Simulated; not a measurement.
# CsBa: a trial structure relaxed, part 2 of 3

Aim: relax CsBa from this start, CuAu (L1_0) type (P4/mmm, No. 123), and see where it ends.

DFT PBE, scalar-relativistic, plane waves, PAW.

## Step 4: Full relaxation (candidate A)

input.yaml reads:

```yaml
crystal:
  lattice:
    - [4.9363695189, 0.0, 0.0]
    - [0.0, 4.9363695189, 0.0]
    - [0.0, 0.0, 7.0132530797]
  atoms:
    - { symbol: Cs, position: [0.5, 0.5, 0.5] }
    - { symbol: Ba, position: [0.0, 0.0, 0.0] }
basis:
  ecutwfc: 420
kpoints:
  mp_grid: { grid: [12, 12, 8] }
hamiltonian:
  xc: pbe
scf:
  occupations: { method: gaussian, width: 0.1 }
output:
  forces: true
  stress: true
  eigenvalues: true
relax:
  adjacent_minimum: "off"
  f_tol: 0.01
  max_steps: 80
  cell: { stress_tol: 0.05 }
```

Launch:

```
dft run input.yaml --threads 1 --pin off --max-ram 2560MiB --backend cpu --events-out ev --progress --plain --runs-dir out
```

The log of the run:

```text
Warning: RAYON_NUM_THREADS=1 ignored (pool sized by the plan → 1); use --threads N
Engine: dft, aarch64-unknown-linux-gnu
Pseudopotentials: kind: paw
Pseudopotential: Cs, paw, valence charge 9, recommended cutoff 420 eV (normal), Cs.paw
Pseudopotential: Ba, paw, valence charge 10, recommended cutoff 420 eV (normal), Ba.paw
Functional definition: PBE
  parameter kappa = 0.804
  parameter beta = 0.06672455060314922
  exchange = pbe_x(kappa = kappa, mu = beta*pi^2/3)
  correlation = pbe_c(beta = beta)
Crystal: 2 atoms, lattice volume = 170.897 Å³
Basis set: ecut = 420 eV, 3355 PW (Γ), exchange–correlation on 72×72×96 points (8 copies of the dense FFT grid, shifted against one another)
Bands: 14, of which v1, the nominal top of the filled ones, is band 10 counted from 1 (9 counted from 0)
Symmetry: 16 space group operations
Space group: P4/mmm (ITA 123), of the structure as read, at distance tolerance 5.5e-5 Å
k-points: 140 of 1152
Non-local potential: Cs, projectors of the file, l = 0: 3, l = 1: 2, l = 2: 2, l = 3: 2
Non-local potential: Ba, projectors of the file, l = 0: 3, l = 1: 2, l = 2: 2, l = 3: 2
PAW form: soft (Blöchl's): semilocal exchange-correlation on the pseudo side does not see the compensation charge
PAW one-centre angular grid: Cs, 194 points (default); XC on 64 Gauss nodes
PAW one-centre angular grid: Ba, 194 points (default); XC on 64 Gauss nodes
Initial density: superposition of atomic densities (neutral atoms: chi_scale 0, normalization atom), corrected by the library's trained network
Initial wavefunctions: pseudopotential atomic-orbital guess
Functional: x = pbe(κ = 0.804, μ = 0.2195149727645171), c = pbe(β = 0.06672455060314922)
SCF iter   1: F=—  HF=-11619.899462 eV  |F-HF|=—  |Δ(HF+E_count)|=         —  Δρ=1.04e-3  dr2=2.63e-3  ethr=1.77e-3  ⟨swp⟩=7.9  Hψ=14244  notcnv=0
preconditioner: auto → Kerker (q_TF=auto, 1.892 Å⁻¹)  [metal: Δε(μ)=0.003 eV  Ē_g=1.593 eV  σ=0.100 eV  W_gap=0.02  n_scr=20 (ndim 8)  ℏωp=4.9 eV  f_vac=0.000  D(μ)=3.43/eV (n_scr^D=20)]
SCF iter   2: F=—  HF=-11619.900146 eV  |F-HF|=—  |Δ(HF+E_count)|=   6.84e-4  Δρ=6.75e-4  dr2=1.56e-3  ethr=1.38e-5  ⟨swp⟩=2.3  Hψ=4338  notcnv=0
SCF iter   3: F=—  HF=-11619.900246 eV  |F-HF|=—  |Δ(HF+E_count)|=   1.00e-4  Δρ=1.99e-4  dr2=1.54e-4  ethr=8.23e-6  ⟨swp⟩=2.3  Hψ=2554  notcnv=0
SCF iter   4: F=—  HF=-11619.900253 eV  |F-HF|=—  |Δ(HF+E_count)|=   6.10e-6  Δρ=8.59e-5  dr2=3.42e-5  ethr=8.13e-7  ⟨swp⟩=1.7  Hψ=2225  notcnv=0
SCF iter   5: F=—  HF=-11619.900255 eV  |F-HF|=—  |Δ(HF+E_count)|=   2.35e-6  Δρ=2.26e-5  dr2=2.40e-6  ethr=1.80e-7  ⟨swp⟩=2.5  Hψ=2782  notcnv=0
SCF iter   6: F=—  HF=-11619.900256 eV  |F-HF|=—  |Δ(HF+E_count)|=   6.46e-7  Δρ=8.64e-6  dr2=4.20e-7  ethr=1.26e-8  ⟨swp⟩=2.2  Hψ=2528  notcnv=0
SCF iter   7: F=-11619.900256 eV  HF=-11619.900256 eV  |F-HF|=2.75e-8  |Δ(HF+E_count)|=   5.12e-9  Δρ=2.95e-6  dr2=5.21e-8  ethr=5.26e-10  ⟨swp⟩=6.9  Hψ=10920  notcnv=0
SCF 1 converged in 7 iterations: F = -11619.900256 eV  dr2 = 5.21e-8
relax step   1: F+E_penalty+E_count = -11619.90025551 eV  Δ(F+E_penalty+E_count) = +0.000e0 eV  max|allowed force component| = 7.205e-30 eV/Å  Δτ_max = 0.0000 Å  P = -0.124 GPa  Ω = 170.897 Å³  (7 SCF iters, dr2 threshold 1.00e-7 eV, accepted)
Crystal: 2 atoms, lattice volume = 170.149 Å³
Basis set: ecut = 420 eV, 3323 PW (Γ), exchange–correlation on 72×72×96 points (8 copies of the dense FFT grid, shifted against one another)
Initial density: handed on by an earlier stage of this run
Initial wavefunctions: those handed on with the density
iter 1 solved again at ethr=1.70e-6 eV; its pass at ethr=3.10e-3 eV (dr2=3.23e-4 eV) is discarded
SCF iter   1: F=—  HF=-11619.903506 eV  |F-HF|=—  |Δ(HF+E_count)|=         —  Δρ=8.80e-5  dr2=7.77e-5  ethr=1.70e-6  ⟨swp⟩=3.5  Hψ=16810  notcnv=0
preconditioner: auto → Kerker (q_TF=auto, 1.893 Å⁻¹)  [metal: Δε(μ)=0.012 eV  Ē_g=1.611 eV  σ=0.100 eV  W_gap=0.07  n_scr=20 (ndim 8)  ℏωp=4.9 eV  f_vac=0.000  D(μ)=3.39/eV (n_scr^D=20)]
SCF iter   2: F=—  HF=-11619.903501 eV  |F-HF|=—  |Δ(HF+E_count)|=   5.16e-6  Δρ=5.79e-5  dr2=3.73e-5  ethr=4.09e-7  ⟨swp⟩=1.0  Hψ=1961  notcnv=0
SCF iter   3: F=—  HF=-11619.903496 eV  |F-HF|=—  |Δ(HF+E_count)|=   4.95e-6  Δρ=1.31e-5  dr2=8.96e-7  ethr=1.96e-7  ⟨swp⟩=1.9  Hψ=2188  notcnv=0
SCF iter   4: F=-11619.903496 eV  HF=-11619.903496 eV  |F-HF|=7.47e-9  |Δ(HF+E_count)|=   5.13e-8  Δρ=3.46e-6  dr2=5.26e-8  ethr=9.26e-10  ⟨swp⟩=7.1  Hψ=11059  notcnv=0
SCF 2 converged in 4 iterations: F = -11619.903496 eV  dr2 = 5.26e-8
relax step   2: F+E_penalty+E_count = -11619.90349590 eV  Δ(F+E_penalty+E_count) = -3.240e-3 eV  max|allowed force component| = 3.168e-30 eV/Å  Δτ_max = 0.0000 Å  P = -0.108 GPa  Ω = 170.149 Å³  energy of the carried Pulay correction = +3.236e-6 eV  (4 SCF iters, dr2 threshold 1.76e-7 eV, accepted)
Crystal: 2 atoms, lattice volume = 162.636 Å³
Basis set: ecut = 420 eV, 3169 PW (Γ), exchange–correlation on 72×72×96 points (8 copies of the dense FFT grid, shifted against one another)
iter 1 solved again at ethr=7.57e-5 eV; its pass at ethr=3.10e-3 eV (dr2=1.44e-2 eV) is discarded
SCF iter   1: F=—  HF=-11619.931576 eV  |F-HF|=—  |Δ(HF+E_count)|=         —  Δρ=1.14e-3  dr2=1.51e-2  ethr=7.57e-5  ⟨swp⟩=1.9  Hψ=18666  notcnv=0
preconditioner: auto → Kerker (q_TF=auto, 1.908 Å⁻¹)  [metal: Δε(μ)=0.010 eV  Ē_g=1.658 eV  σ=0.100 eV  W_gap=0.06  n_scr=20 (ndim 8)  ℏωp=5.0 eV  f_vac=0.000  D(μ)=2.91/eV (n_scr^D=16)]
SCF iter   2: F=—  HF=-11619.930391 eV  |F-HF|=—  |Δ(HF+E_count)|=   1.19e-3  Δρ=7.40e-4  dr2=6.97e-3  ethr=7.57e-5  ⟨swp⟩=1.0  Hψ=1960  notcnv=0
SCF iter   3: F=—  HF=-11619.929367 eV  |F-HF|=—  |Δ(HF+E_count)|=   1.02e-3  Δρ=1.75e-4  dr2=1.34e-4  ethr=3.67e-5  ⟨swp⟩=1.9  Hψ=2308  notcnv=0
SCF iter   4: F=—  HF=-11619.929358 eV  |F-HF|=—  |Δ(HF+E_count)|=   9.08e-6  Δρ=4.87e-5  dr2=9.17e-6  ethr=7.06e-7  ⟨swp⟩=2.5  Hψ=3244  notcnv=0
SCF iter   5: F=—  HF=-11619.929360 eV  |F-HF|=—  |Δ(HF+E_count)|=   2.05e-6  Δρ=1.46e-5  dr2=8.20e-7  ethr=4.83e-8  ⟨swp⟩=2.1  Hψ=2551  notcnv=0
SCF iter   6: F=-11619.929360 eV  HF=-11619.929360 eV  |F-HF|=1.41e-8  |Δ(HF+E_count)|=   3.26e-7  Δρ=3.99e-6  dr2=6.79e-8  ethr=8.21e-10  ⟨swp⟩=9.3  Hψ=13726  notcnv=0
SCF 3 converged in 6 iterations: F = -11619.929360 eV  dr2 = 6.79e-8
relax step   3: F+E_penalty+E_count = -11619.92936026 eV  Δ(F+E_penalty+E_count) = -2.586e-2 eV  max|allowed force component| = 3.895e-30 eV/Å  Δτ_max = 0.0000 Å  P = +0.074 GPa  Ω = 162.636 Å³  energy of the carried Pulay correction = +3.648e-5 eV  (6 SCF iters, dr2 threshold 1.56e-7 eV, accepted)
Crystal: 2 atoms, lattice volume = 164.942 Å³
Basis set: ecut = 420 eV, 3209 PW (Γ), exchange–correlation on 72×72×96 points (8 copies of the dense FFT grid, shifted against one another)
iter 1 solved again at ethr=2.78e-6 eV; its pass at ethr=3.10e-3 eV (dr2=5.29e-4 eV) is discarded
SCF iter   1: F=—  HF=-11619.935830 eV  |F-HF|=—  |Δ(HF+E_count)|=         —  Δρ=3.19e-4  dr2=5.52e-4  ethr=2.78e-6  ⟨swp⟩=3.1  Hψ=21255  notcnv=0
preconditioner: auto → Kerker (q_TF=auto, 1.903 Å⁻¹)  [metal: Δε(μ)=0.007 eV  Ē_g=1.664 eV  σ=0.100 eV  W_gap=0.04  n_scr=16 (ndim 8)  ℏωp=5.0 eV  f_vac=0.000  D(μ)=2.91/eV (n_scr^D=16)]
SCF iter   2: F=—  HF=-11619.935847 eV  |F-HF|=—  |Δ(HF+E_count)|=   1.66e-5  Δρ=2.09e-4  dr2=2.52e-4  ethr=2.78e-6  ⟨swp⟩=1.0  Hψ=1962  notcnv=0
SCF iter   3: F=—  HF=-11619.935866 eV  |F-HF|=—  |Δ(HF+E_count)|=   1.93e-5  Δρ=4.80e-5  dr2=1.15e-5  ethr=1.33e-6  ⟨swp⟩=1.9  Hψ=2318  notcnv=0
SCF iter   4: F=—  HF=-11619.935876 eV  |F-HF|=—  |Δ(HF+E_count)|=   9.22e-6  Δρ=9.62e-6  dr2=2.87e-7  ethr=6.05e-8  ⟨swp⟩=2.2  Hψ=3188  notcnv=0
SCF iter   5: F=-11619.935876 eV  HF=-11619.935876 eV  |F-HF|=3.51e-9  |Δ(HF+E_count)|=   1.41e-7  Δρ=3.20e-6  dr2=5.49e-8  ethr=9.84e-10  ⟨swp⟩=8.3  Hψ=12718  notcnv=0
SCF 4 converged in 5 iterations: F = -11619.935876 eV  dr2 = 5.49e-8
relax step   4: F+E_penalty+E_count = -11619.93587570 eV  Δ(F+E_penalty+E_count) = -6.515e-3 eV  max|allowed force component| = 3.012e-29 eV/Å  Δτ_max = 0.0000 Å  P = +0.011 GPa  Ω = 164.942 Å³  energy of the carried Pulay correction = +2.429e-5 eV  (5 SCF iters, dr2 threshold 1.87e-7 eV, accepted)
Crystal: 2 atoms, lattice volume = 163.952 Å³
Basis set: ecut = 420 eV, 3187 PW (Γ), exchange–correlation on 72×72×96 points (8 copies of the dense FFT grid, shifted against one another)
iter 1 solved again at ethr=1.96e-5 eV; its pass at ethr=3.10e-3 eV (dr2=3.72e-3 eV) is discarded
SCF iter   1: F=—  HF=-11619.938234 eV  |F-HF|=—  |Δ(HF+E_count)|=         —  Δρ=6.04e-4  dr2=4.00e-3  ethr=1.96e-5  ⟨swp⟩=2.7  Hψ=20553  notcnv=0
preconditioner: auto → Kerker (q_TF=auto, 1.905 Å⁻¹)  [metal: Δε(μ)=0.003 eV  Ē_g=1.682 eV  σ=0.100 eV  W_gap=0.02  n_scr=16 (ndim 8)  ℏωp=5.0 eV  f_vac=0.000  D(μ)=2.82/eV (n_scr^D=16)]
SCF iter   2: F=—  HF=-11619.937991 eV  |F-HF|=—  |Δ(HF+E_count)|=   2.43e-4  Δρ=3.84e-4  dr2=1.80e-3  ethr=1.96e-5  ⟨swp⟩=1.0  Hψ=1961  notcnv=0
SCF iter   3: F=—  HF=-11619.937810 eV  |F-HF|=—  |Δ(HF+E_count)|=   1.81e-4  Δρ=8.41e-5  dr2=3.51e-5  ethr=9.46e-6  ⟨swp⟩=1.9  Hψ=2214  notcnv=0
SCF iter   4: F=—  HF=-11619.937846 eV  |F-HF|=—  |Δ(HF+E_count)|=   3.65e-5  Δρ=2.54e-5  dr2=2.92e-6  ethr=1.85e-7  ⟨swp⟩=2.2  Hψ=3228  notcnv=0
SCF iter   5: F=—  HF=-11619.937847 eV  |F-HF|=—  |Δ(HF+E_count)|=   5.41e-7  Δρ=6.05e-6  dr2=1.09e-7  ethr=1.54e-8  ⟨swp⟩=2.3  Hψ=3187  notcnv=0
SCF iter   6: F=-11619.937847 eV  HF=-11619.937847 eV  |F-HF|=1.70e-9  |Δ(HF+E_count)|=   5.79e-8  Δρ=2.11e-6  dr2=1.92e-8  ethr=2.11e-10  ⟨swp⟩=8.9  Hψ=13889  notcnv=0
SCF 5 converged in 6 iterations: F = -11619.937847 eV  dr2 = 1.92e-8
relax step   5: F+E_penalty+E_count = -11619.93784682 eV  Δ(F+E_penalty+E_count) = -1.971e-3 eV  max|allowed force component| = 2.364e-30 eV/Å  Δτ_max = 0.0000 Å  P = +0.039 GPa  Ω = 163.952 Å³  energy of the carried Pulay correction = +2.751e-5 eV  (6 SCF iters, dr2 threshold 4.01e-8 eV, accepted)
Crystal: 2 atoms, lattice volume = 165.744 Å³
Basis set: ecut = 420 eV, 3235 PW (Γ), exchange–correlation on 72×72×96 points (8 copies of the dense FFT grid, shifted against one another)
iter 1 solved again at ethr=5.02e-6 eV; its pass at ethr=3.10e-3 eV (dr2=9.53e-4 eV) is discarded
SCF iter   1: F=—  HF=-11619.938428 eV  |F-HF|=—  |Δ(HF+E_count)|=         —  Δρ=2.53e-4  dr2=8.40e-4  ethr=5.02e-6  ⟨swp⟩=2.6  Hψ=18667  notcnv=0
preconditioner: auto → Kerker (q_TF=auto, 1.902 Å⁻¹)  [metal: Δε(μ)=0.012 eV  Ē_g=1.668 eV  σ=0.100 eV  W_gap=0.07  n_scr=16 (ndim 8)  ℏωp=5.0 eV  f_vac=0.000  D(μ)=2.96/eV (n_scr^D=16)]
SCF iter   2: F=—  HF=-11619.938361 eV  |F-HF|=—  |Δ(HF+E_count)|=   6.72e-5  Δρ=1.60e-4  dr2=3.79e-4  ethr=4.42e-6  ⟨swp⟩=1.0  Hψ=1960  notcnv=0
SCF iter   3: F=—  HF=-11619.938306 eV  |F-HF|=—  |Δ(HF+E_count)|=   5.45e-5  Δρ=3.58e-5  dr2=6.05e-6  ethr=1.99e-6  ⟨swp⟩=1.9  Hψ=2191  notcnv=0
SCF iter   4: F=—  HF=-11619.938336 eV  |F-HF|=—  |Δ(HF+E_count)|=   2.96e-5  Δρ=1.21e-5  dr2=7.23e-7  ethr=3.18e-8  ⟨swp⟩=2.3  Hψ=3156  notcnv=0
SCF iter   5: F=—  HF=-11619.938336 eV  |F-HF|=—  |Δ(HF+E_count)|=   1.69e-8  Δρ=4.01e-6  dr2=3.52e-8  ethr=3.80e-9  ⟨swp⟩=2.2  Hψ=3249  notcnv=0
SCF iter   6: F=-11619.938336 eV  HF=-11619.938336 eV  |F-HF|=1.45e-9  |Δ(HF+E_count)|=   6.59e-9  Δρ=1.24e-6  dr2=6.50e-9  ethr=5.19e-11  ⟨swp⟩=8.3  Hψ=13181  notcnv=0
SCF 6 converged in 6 iterations: F = -11619.938336 eV  dr2 = 6.50e-9
relax step   6: F+E_penalty+E_count = -11619.93833584 eV  Δ(F+E_penalty+E_count) = -4.890e-4 eV  max|allowed force component| = 2.465e-32 eV/Å  Δτ_max = 0.0000 Å  P = -0.010 GPa  Ω = 165.744 Å³  energy of the carried Pulay correction = +1.932e-5 eV  (6 SCF iters, dr2 threshold 9.86e-9 eV, accepted)
Basis set: ecut = 420 eV, 3235 PW (Γ), exchange–correlation on 64×64×108 points (8 copies of the dense FFT grid, shifted against one another)
Initial wavefunctions: pseudopotential atomic-orbital guess (no wavefunctions were taken with the density)
iter 1 solved again at ethr=5.24e-7 eV; its pass at ethr=3.10e-3 eV (dr2=9.96e-5 eV) is discarded
SCF iter   1: F=—  HF=-11619.938431 eV  |F-HF|=—  |Δ(HF+E_count)|=         —  Δρ=3.39e-5  dr2=2.16e-7  ethr=5.24e-7  ⟨swp⟩=3.1  Hψ=20458  notcnv=0
preconditioner: auto → Kerker (q_TF=auto, 1.902 Å⁻¹)  [metal: Δε(μ)=0.013 eV  Ē_g=1.670 eV  σ=0.100 eV  W_gap=0.08  n_scr=16 (ndim 8)  ℏωp=5.0 eV  f_vac=0.000  D(μ)=2.92/eV (n_scr^D=16)]
SCF iter   2: F=—  HF=-11619.938439 eV  |F-HF|=—  |Δ(HF+E_count)|=   7.99e-6  Δρ=1.81e-5  dr2=6.21e-8  ethr=1.13e-9  ⟨swp⟩=2.2  Hψ=3339  notcnv=0
SCF iter   3: F=—  HF=-11619.938439 eV  |F-HF|=—  |Δ(HF+E_count)|=   4.45e-7  Δρ=5.34e-7  dr2=3.28e-10  ethr=3.27e-10  ⟨swp⟩=2.0  Hψ=3313  notcnv=0
SCF iter   4: F=—  HF=-11619.938439 eV  |F-HF|=—  |Δ(HF+E_count)|=  1.93e-10  Δρ=2.37e-7  dr2=1.09e-10  ethr=1.00e-12  ⟨swp⟩=7.6  Hψ=10853  notcnv=0
SCF iter   5: F=-11619.938439 eV  HF=-11619.938439 eV  |F-HF|=3.64e-12  |Δ(HF+E_count)|=  6.18e-11  Δρ=6.05e-8  dr2=1.32e-11  ethr=1.00e-12  ⟨swp⟩=4.9  Hψ=9457  notcnv=0
SCF 7 converged in 5 iterations: F = -11619.938439 eV  dr2 = 1.32e-11
relax step   7: F+E_penalty+E_count = -11619.93843924 eV  Δ(F+E_penalty+E_count) = -1.034e-4 eV  max|allowed force component| = 0.000e0 eV/Å  Δτ_max = 0.0000 Å  P = -0.008 GPa  Ω = 165.744 Å³  stress off target by 1.18e-2 GPa  SCF on the basis re-selected at this cell (its energy is not comparable with the rows above)  (5 SCF iters)
basis re-selected at this cell: Δ(F+E_penalty+E_count) = -1.034e-4 eV, ΔP = +0.002 GPa vs the last step (what re-selecting the basis moved, of the pressure what is left beyond the Pulay correction that the steps carried, after the strain that the cell walked since its last selection, with what the two solves' SCF thresholds leave and, on support functions, any second-order correction that the steps lacked; it is no measure of the basis error at this ecutwfc). The dense FFT grid was sized anew with the basis: this SCF ran on 32×32×54 points, the steps before it on 36×36×48, so part of this shift can come from that change (see relax.cell in the input reference). This SCF's stress stands 1.18e-2 GPa from its target on what of the cell is left free (relax.cell.stress_tol is 5.00e-2 GPa) and its largest allowed force component is 0.00e0 eV/Å (relax.f_tol is 1.00e-2 eV/Å): within both
SCF converged after 5 iterations
Free energy (F): -11619.938439 eV
Harris-Foulkes:  -11619.938439 eV  (|F-HF|=3.64e-12)
Internal energy: -11619.923834 eV  (E = F + TS)
E sigma→0 (E₀):  -11619.931137 eV
Entropy (-TS):   -0.014605 eV (-7.303 meV/atom)
Fermi energy:    3.875448 eV
--- Per-component energies (eV) ---
  E_band       = -183.638570
  E_kinetic    = 306.301538
  E_local      = -779.189852  (includes V_loc(G=0)·N_el)
  E_nonlocal   = 87.228586
  E_hartree    = 258.012445
  E_xc         = -338.897980
  E_vxc        = -257.441360  (∫ρ·V_xc dr)
  E_paw        = -10292.540907  (= ΣΔE_a)
  E_vpaw       = -56.562351  (= ΣTr[D̂ρ^β])
  E_aug_tail   = -0.000003  (compensation charges beyond the density's cutoff)
  E_ewald      = -860.837660
  E_smearing   = -0.014605  (= −TS)
  E_closure    = 0.000000  (closes the sum)
  Σ components = -11619.938439   (vs F -11619.938439, Δ=0.00e0)
--- Forces (eV/Å), atoms counted from 1 ---
  atom   1  Cs     0.00000000     0.00000000     0.00000000
  atom   2  Ba     0.00000000     0.00000000     0.00000000
  max |Σ_I F_I| component: 0.00e0 eV/Å
--- Stress (GPa, compression-positive) ---
       -0.011840       0.000000       0.000000
        0.000000      -0.011840       0.000000
        0.000000       0.000000       0.000773
  P = ⅓ Tr σ = -0.0076 GPa (-0.076 kbar)
--- Band table (eV; the first three rows and the last of 140) ---
  k-point 0: bands = ["-25.7219", "-19.4705", "-10.9088", "-10.7524", "-10.7524", "-6.2780", "-6.1652", "-6.1652", "1.5896", "3.4498", "4.1716", "4.8638", "5.9554", "6.0040"]
  k-point 1: bands = ["-25.7219", "-19.4705", "-10.9086", "-10.7524", "-10.7524", "-6.2792", "-6.1653", "-6.1653", "1.6435", "3.3947", "4.1819", "4.8112", "5.9132", "6.0276"]
  k-point 2: bands = ["-25.7219", "-19.4706", "-10.9083", "-10.7524", "-10.7524", "-6.2823", "-6.1654", "-6.1654", "1.7969", "3.2176", "4.2078", "4.7403", "5.8158", "6.0399"]
  k-point 139: bands = ["-25.7052", "-19.4313", "-10.9032", "-10.9032", "-10.8726", "-6.4690", "-6.4690", "-6.1937", "3.7347", "4.3858", "4.6201", "4.6201", "5.1730", "5.1730"]
--- Relaxed structure (6 steps of the walk, 6 accepted, 1 SCFs on fresh bases) ---
  F+E_penalty+E_count = -11619.93843924 eV   max|allowed force component| = 0.000e0 eV/Å   (the final SCF, on the basis selected at the relaxed cell)
  cell:  # Å, volume = 165.7440 Å³
    - [4.6058288346247505, -3.426361632142875e-34, 0.0]
    - [-3.426361632142875e-34, 4.6058288346247505, 0.0]
    - [0.0, 0.0, 7.813078107423334]
  atoms:
    - { symbol: Cs, position: [0.5, 0.5, 0.5] }
    - { symbol: Ba, position: [-1.2573228459859572e-36, 9.144166152625144e-37, 0.0] }
```

It took 2.6 min on 1 thread of Arm Neoverse V1, shared host; peak memory 0.63 GiB.

The steps of the relaxation:

| step | E - E(step 1) (eV/cell) | largest force component (eV/Å) | pressure (GPa) | volume (Å³) |
| --- | --- | --- | --- | --- |
| 1 | 0.0000 | 0.0000 | -0.12 | 170.90 |
| 2 | -0.0032 | 0.0000 | -0.11 | 170.15 |
| 3 | -0.0291 | 0.0000 | 0.07 | 162.64 |
| 4 | -0.0356 | 0.0000 | 0.01 | 164.94 |
| 5 | -0.0376 | 0.0000 | 0.04 | 163.95 |
| 6 | -0.0381 | 0.0000 | -0.01 | 165.74 |
| 7 | -0.0382 | 0.0000 | -0.01 | 165.74 |

Step 1 is the start. Step 7 repeats the geometry before it on a plane-wave basis chosen anew for that cell, so its energy need not be comparable with the rows above.

|  | before | after | change |
| --- | --- | --- | --- |
| a (Å) | 4.936 | 4.606 | -6.7 % |
| b (Å) | 4.936 | 4.606 | -6.7 % |
| c (Å) | 7.013 | 7.813 | +11.4 % |
| volume (Å³/atom) | 85.45 | 82.87 | -3.0 % |
| shortest distance (Å) | 4.936 | 4.606 | -6.7 % |
| space group (0.01 Å) | P4/mmm | P4/mmm | same |

Forces and stress were held to the start's 16 operations: a distortion of lower symmetry was not tested.

## Step 5: The same system, input altered

input.yaml reads:

```yaml
crystal:
  lattice:
    - [4.6058288346, 0.0, 0.0]
    - [0.0, 4.6058288346, 0.0]
    - [0.0, 0.0, 7.8130781074]
  atoms:
    - { symbol: Cs, position: [0.5, 0.5, 0.5] }
    - { symbol: Ba, position: [0.0, 0.0, 0.0] }
basis:
  ecutwfc: 420
kpoints:
  mp_grid: { grid: [12, 12, 8] }
hamiltonian:
  xc: pbe
scf:
  occupations: { method: gaussian, width: 0.1 }
  max_iter: 100
output:
  forces: true
  eigenvalues: true
  stress: true
ENCUT: 60
```

Launch:

```
dft run input.yaml --threads 1 --pin off --max-ram 2560MiB --backend cpu --events-out ev --progress --plain --runs-dir out
```

The log of the run:

```text
Error: YAML parse error: error: line 22 column 1: unknown field `ENCUT`, expected one of crystal, accuracy, basis, kpoints, hamiltonian, magnetization, projection, total_charge, correlation, batch, efield, external_charges, scf, relax, neb, saddle, md, ramp, phonons, dielectric, real_time, elastic, magnetic_configurations, gw, evaluate, workflow, output, checkpoint, execution
  --> <input>:22:1
   |
20 |   eigenvalues: true
21 |   stress: true
22 | ENCUT: 60
   | ^ unknown field `ENCUT`, expected one of crystal, accuracy, basis, kpoints, hamiltonian, magnetization, projection, total_charge, correlation, batch, efield, external_charges, scf, relax, neb, saddle, md, ramp, phonons, dielectric, real_time, elastic, magnetic_configurations, gw, evaluate, workflow, output, checkpoint, execution
```

Run time: 0.02 s. Hardware: 1 thread of Arm Neoverse V1, shared host; peak memory 0.021 GiB.

## Step 6: Reading the log

Nothing was computed: the input was turned down at the start. The line that matters: «line 22 column 1: unknown field `ENCUT`, expected one of crystal, accuracy, basis, kpoints, hamiltonian, magnetization, ...»

Look at the input: ENCUT is 60. The input holds a keyword that this program doesn't have at that place; such names come from other codes or other sections.

Fix: delete ENCUT.

## Step 7: Stability test: the unmoved cell on a coarse mesh (candidate A)

input.yaml reads:

```yaml
crystal:
  lattice:
    - [4.6058288346, 0.0, 0.0]
    - [0.0, 9.2116576692, 0.0]
    - [0.0, 0.0, 15.6261562148]
  atoms:
    - { symbol: Cs, position: [0.5, 0.25, 0.25] }
    - { symbol: Cs, position: [0.5, 0.25, 0.75] }
    - { symbol: Cs, position: [0.5, 0.75, 0.25] }
    - { symbol: Cs, position: [0.5, 0.75, 0.75] }
    - { symbol: Ba, position: [0.0, 0.0, 0.0] }
    - { symbol: Ba, position: [0.0, 0.0, 0.5] }
    - { symbol: Ba, position: [1.0, 0.5, 0.0] }
    - { symbol: Ba, position: [1.0, 0.5, 0.5] }
basis:
  ecutwfc: 420
kpoints:
  mp_grid: { grid: [6, 4, 2] }
hamiltonian:
  xc: pbe
scf:
  occupations: { method: gaussian, width: 0.1 }
output:
  forces: true
  stress: true
  eigenvalues: true
```

Launch:

```
dft run input.yaml --threads 1 --pin off --max-ram 2560MiB --backend cpu --events-out ev --progress --plain --runs-dir out
```

The log of the run, shortened:

```text
[...]
SCF converged after 7 iterations
Free energy (F): -46479.734276 eV
[...]
E sigma→0 (E₀):  -46479.697002 eV
Entropy (-TS):   -0.074548 eV (-9.318 meV/atom)
Fermi energy:    3.859738 eV
[...]
--- Forces (eV/Å), atoms counted from 1 ---
  atom   1  Cs     0.00000000    -0.00000000     0.00000000
  atom   2  Cs     0.00000000    -0.00000000     0.00000000
  atom   3  Cs    -0.00000000    -0.00000000     0.00000000
[...]
  atom   5  Ba     0.00000000     0.00000000     0.00000000
  atom   6  Ba     0.00000000    -0.00000000     0.00000000
  atom   7  Ba     0.00000000    -0.00000000    -0.00000000
  atom   8  Ba    -0.00000000    -0.00000000    -0.00000000
[...]
--- Stress (GPa, compression-positive) ---
        0.036575       0.000000       0.000000
        0.000000      -0.003294       0.000000
       -0.000000       0.000000      -0.017964
  P = ⅓ Tr σ = 0.0051 GPa (0.051 kbar)
--- Band table (eV; the first three rows and the last of 24) ---
[...]
```

Wall time 41 s (1 thread of Arm Neoverse V1, shared host); peak memory 0.94 GiB.

The cell is 4 times the relaxed one, so that distortions of longer period can show.

(Continued in part 3 of 3.)
